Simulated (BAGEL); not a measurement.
# singlet FGaH+: a chain of runs

Wanted: a single-point energy (singlet FGaH+, HF/def2-TZVP), then the energy (doublet FGaH, CASPT2(3,3)/def2-TZVP) of FGaH and its partners. 

Program for the calculation: BAGEL 1.2.2.

## Step 1: The molecule

FGaH+: 3 atoms, total charge +1, spin state singlet. SMILES of the parent species: `[F][GaH]`. Geometry: relaxed at PBE0-D4/def2-TZVP. That shape belongs to the parent species and isn't relaxed for this state.

Bond lengths: F1–Ga2 1.767 Å, Ga2–H3 1.610 Å. Angles: F1–Ga2–H3 114.1°.

## Step 2: A single-point energy at HF/def2-TZVP (density fitting with tzvpp-jkfit) (run 1)

File input.json:

```json
{ "bagel" : [

{
  "title" : "molecule",
  "basis" : "def2-tzvp.json",
  "df_basis" : "tzvpp-jkfit",
  "angstrom" : true,
  "geometry" : [
    { "atom" : "F", "xyz" : [      -1.252000,       0.451400,      -0.644800 ] },
    { "atom" : "Ga", "xyz" : [       0.292400,       0.469800,       0.214100 ] },
    { "atom" : "H", "xyz" : [       0.948600,      -0.985900,       0.417400 ] }
  ]
},

{
  "title" : "hf",
  "charge" : 1
},

{
  "title" : "print",
  "file" : "orbitals.molden",
  "orbitals" : true
}

]}
```

The basis set def2-TZVP is read from a file made from the Basis Set Exchange's data (not shown).

The run is started by

```sh
$ BAGEL_NUM_THREADS=1 BAGEL input.json > input.out
```

Standard output:

```text
* using 1 threads per process

  ===============================================================
  ===============================================================

  *** Geometry ***

  { "atom" : "F", "xyz" : [     -2.365937,      0.853022,     -1.218495 ] },
  { "atom" : "Ga", "xyz" : [      0.552556,      0.887793,      0.404590 ] },
  { "atom" : "H", "xyz" : [      1.792594,     -1.863081,      0.788772 ] },

  Number of auxiliary basis functions:      361

  Since a DF basis is specified, we compute 2- and 3-index integrals:
    o Being stored without compression. Storage requirement is 0.021 GB

  Number of basis functions:       85
  Number of electrons      :       41

    * METHOD: MOLECULE                             0.12

  *** RHF ***

  === Nuclear Repulsion ===
    95.4131372321

      * DIIS with orbital gradients will be used.

  === RHF iteration (def2-tzvp.json) ===
      0      -2022.79053004          0.02666325           0.04
      1      -2022.84635837          0.02528034           0.03
      2      -2022.99996080          0.00151617           0.03
      3      -2023.00148735          0.00033735           0.03
      4      -2023.00158119          0.00012866           0.03
      5      -2023.00159174          0.00006346           0.03
      6      -2023.00159505          0.00002017           0.03
      7      -2023.00159550          0.00000353           0.03
      8      -2023.00159551          0.00000188           0.03
      9      -2023.00159551          0.00000043           0.03
     10      -2023.00159551          0.00000007           0.03
     11      -2023.00159551          0.00000003           0.03
     12      -2023.00159551          0.00000001           0.03
    * SCF iteration converged.

    * Permanent dipole moment:
           (   -1.762988,    -0.535033,    -1.037237) a.u.

    * METHOD: HF                                   0.60

    * METHOD: PRINT                                0.01

  ===============================================================
```

Run time: 0.91 s. Hardware: 1 thread of Arm Neoverse V2, shared host; peak memory 0.09 GiB.

## Step 3: Doublet neutral FGaH: a single-point energy at CASPT2(3,3)/def2-TZVP (density fitting with tzvpp-jkfit) (run 2)

File job.json:

```json
{ "bagel" : [

{
  "title" : "molecule",
  "basis" : "def2-tzvp.json",
  "df_basis" : "tzvpp-jkfit",
  "angstrom" : "true",
  "geometry" : [
    { "atom" : "F", "xyz" : [   -1.252000,    0.451400,   -0.644800 ] },
    { "atom" : "Ga", "xyz" : [    0.292400,    0.469800,    0.214100 ] },
    { "atom" : "H", "xyz" : [    0.948600,   -0.985900,    0.417400 ] }
  ]
},
{ "title" : "hf", "charge" : 1 },
{ "title" : "casscf", "nstate" : 1, "nact" : 3, "nclosed" : 19, "nspin" : 1, "active" : [17, 21, 23], "maxiter" : 200, "natocc" : "true" },
{ "title" : "print", "file" : "orbitals.molden", "orbitals" : "true" },
{ "title" : "smith", "method" : "caspt2", "ms" : "true", "xms" : "true", "sssr" : "true", "shift" : 0.2, "ncore" : 10 }

]}
```

The basis set def2-TZVP is read from a file made from the Basis Set Exchange's data (not shown).

The run is started by

```sh
$ BAGEL_NUM_THREADS=1 BAGEL job.json > job.out
```

Standard output:

```text
* using 1 threads per process

  ===============================================================
  ===============================================================

  *** Geometry ***

  { "atom" : "F", "xyz" : [     -2.365937,      0.853022,     -1.218495 ] },
  { "atom" : "Ga", "xyz" : [      0.552556,      0.887793,      0.404590 ] },
  { "atom" : "H", "xyz" : [      1.792594,     -1.863081,      0.788772 ] },

  Number of auxiliary basis functions:      361

  Since a DF basis is specified, we compute 2- and 3-index integrals:
    o Being stored without compression. Storage requirement is 0.021 GB

  Number of basis functions:       85
  Number of electrons      :       41

    * METHOD: MOLECULE                             0.12

  *** RHF ***

  === Nuclear Repulsion ===
    95.4131372321

      * DIIS with orbital gradients will be used.

[... 6 lines left out ...]
    * SCF iteration converged.
[... 1 line left out ...]
    * Permanent dipole moment:
[... 28 lines left out ...]
    * Second-order optimization converged. *
[... 11 lines left out ...]
     * ci vector, state   0, <S^2> = 0.7500
       2a.    -0.9963100339
       .a2    -0.0791479391

    * METHOD: CASSCF                               6.77

    * METHOD: PRINT                                0.01

  === SMITH program ===

    * freezing 10 orbitals

    * Approximate memory requirement for SMITH calulation per MPI process:
      o Storage requirement for T-amplitude, lambda, and residual is 0.01 GB
      o Storage requirement for MO integrals is 0.01 GB
    * Calculating and saving rdm4f

    * Zeroth order energy : state  0       -1.6920599033

    * CASPT2 iteration is performed using redundant basis

      ---- iteration ----

        0    -0.41467648     0.01227628      0.05
        1    -0.41889386     0.00298328      0.05
        2    -0.41929496     0.00068047      0.05
[... 5 lines of this table left out ...]
        8    -0.41932418     0.00000049      0.06

      -------------------

    * CASPT2 energy : state  0    -2023.7756090000
        w/o shift correction      -2023.7584551844
        reference weight              0.9210061516

    * METHOD: SMITH                                0.62

  ===============================================================
```

It took 8.4 s on 1 thread of Arm Neoverse V2, shared host; peak memory 0.16 GiB.

## Step 4: Summary of results

| quantity | value |
| --- | --- |
| run 1, HF/def2-TZVP: total energy | -2023.00160 Eh |
| run 1, HF/def2-TZVP: HOMO energy | -20.75 eV |
| run 1, HF/def2-TZVP: LUMO energy | -8.25 eV |
| run 1, HF/def2-TZVP: HOMO–LUMO gap | 12.50 eV |
| doublet neutral FGaH: total energy | -2023.77561 Eh |
